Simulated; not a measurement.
A first try at an atomisation energy of CH8GeSi2, SMILES [SiH3][GeH]1[CH2][SiH2]1, using the program through its Python package.

`ch8gesi2.xyz`
```text
12

Si   -1.75970    0.93940    0.55490
Ge    0.28320    0.79940   -0.42000
C     1.26290   -0.56730    0.48140
Si    0.95620   -1.38390   -1.08200
H    -2.59100    1.99000   -0.19570
H    -1.66490    1.39600    1.95050
H    -2.46320   -0.31390    0.47000
H     1.24320    2.04660   -0.65790
H     0.77460   -0.97370    1.41890
H     2.37460   -0.32370    0.62660
H    -0.29100   -2.29320   -1.02280
H     1.95220   -1.37090   -2.08990
```

Run as a notebook:

```python
from collections import Counter

import dft as az


def total_energy(molecule, charge=0, unpaired=0):
    calc = molecule.calculation().basis(gaussian="def2-TZVP").functional("hf")
    if charge:
        calc = calc.charge(charge)
    if unpaired:
        calc = calc.spin("collinear", total=unpaired)
    return calc.run(threads=1).report()["free_energy_ev"]
```

```python
system = az.Crystal.molecule_from_extxyz("ch8gesi2.xyz")
```

```python
# Hund ground states
unpaired = {"Si": 2, "Ge": 2, "C": 2, "H": 1}
counts = Counter(site.symbol for site in system.cartesian_sites)
atom_energy = {s: total_energy(az.Crystal.molecule().atom(s, (0, 0, 0)), 0, unpaired[s]) for s in counts}
whole = total_energy(system, 0, 0)
for s, e in atom_energy.items():
    print(f"{s:2s} x{counts[s]}  {e:14.5f} eV")
print(f"CH8GeSi2: {whole:.5f} eV")
split = sum(counts[s] * e for s, e in atom_energy.items()) - whole
print(f"atomisation energy (no zero-point term): {23.060548 * split:.1f} kcal/mol, {split / sum(counts.values()):.3f} eV an atom")
```

    Traceback (most recent call last):
      File "<cell 3>", line 4, in <module>
        atom_energy = {s: total_energy(az.Crystal.molecule().atom(s, (0, 0, 0)), 0, unpaired[s]) for s in counts}
                          ~~~~~~~~~~~~^^^^^^^^^^^^^^^^^^^^^^^^^^^^^^^^^^^^^^^^^^^^^^^^^^^^^^^^^^
      File "<cell 1>", line 12, in total_energy
        return calc.run(threads=1).report()["free_energy_ev"]
               ~~~~~~~~~~~~~~~~~~~~~~~~~~^^
    TypeError: 'dict' object is not callable

Why does it end like this?

The fault: report is a dict, not a method. The correction:

```diff
--- before
+++ after
@@
         calc = calc.spin("collinear", total=unpaired)
-    return calc.run(threads=1).report()["free_energy_ev"]
+    return calc.run(threads=1).report["free_energy_ev"]
```

Notebook, run cell by cell (the value of a cell's last expression is shown):

```python
from collections import Counter

import dft as az


def total_energy(molecule, charge=0, unpaired=0):
    calc = molecule.calculation().basis(gaussian="def2-TZVP").functional("hf")
    if charge:
        calc = calc.charge(charge)
    if unpaired:
        calc = calc.spin("collinear", total=unpaired)
    return calc.run(threads=1).report["free_energy_ev"]
```

```python
system = az.Crystal.molecule_from_extxyz("ch8gesi2.xyz")
```

```python
# Hund ground states
unpaired = {"Si": 2, "Ge": 2, "C": 2, "H": 1}
counts = Counter(site.symbol for site in system.cartesian_sites)
atom_energy = {s: total_energy(az.Crystal.molecule().atom(s, (0, 0, 0)), 0, unpaired[s]) for s in counts}
whole = total_energy(system, 0, 0)
for s, e in atom_energy.items():
    print(f"{s:2s} x{counts[s]}  {e:14.5f} eV")
print(f"CH8GeSi2: {whole:.5f} eV")
split = sum(counts[s] * e for s, e in atom_energy.items()) - whole
print(f"atomisation energy (no zero-point term): {23.060548 * split:.1f} kcal/mol, {split / sum(counts.values()):.3f} eV an atom")
```

    Si x2     -7860.03036 eV
    Ge x1    -56472.36139 eV
    C  x1     -1025.66459 eV
    H  x8       -13.60052 eV
    CH8GeSi2: -73354.12072 eV
    atomisation energy (no zero-point term): 627.9 kcal/mol, 2.269 eV an atom

Reading the output:
- Total energies depend on the basis set; only differences at equal settings carry meaning.
- The geometry is a force-field or estimated start, not a minimum of this method, and the basis set is short of its limit. All parts are taken at fixed geometry, without zero-point energy.
- Hartree-Fock leaves correlation out, so bond, atomisation and ionisation energies come out well too low.
- Wall time of the script: 5 s on 1 thread of Arm Neoverse V2, on a shared host, peak memory 0.52 GiB.
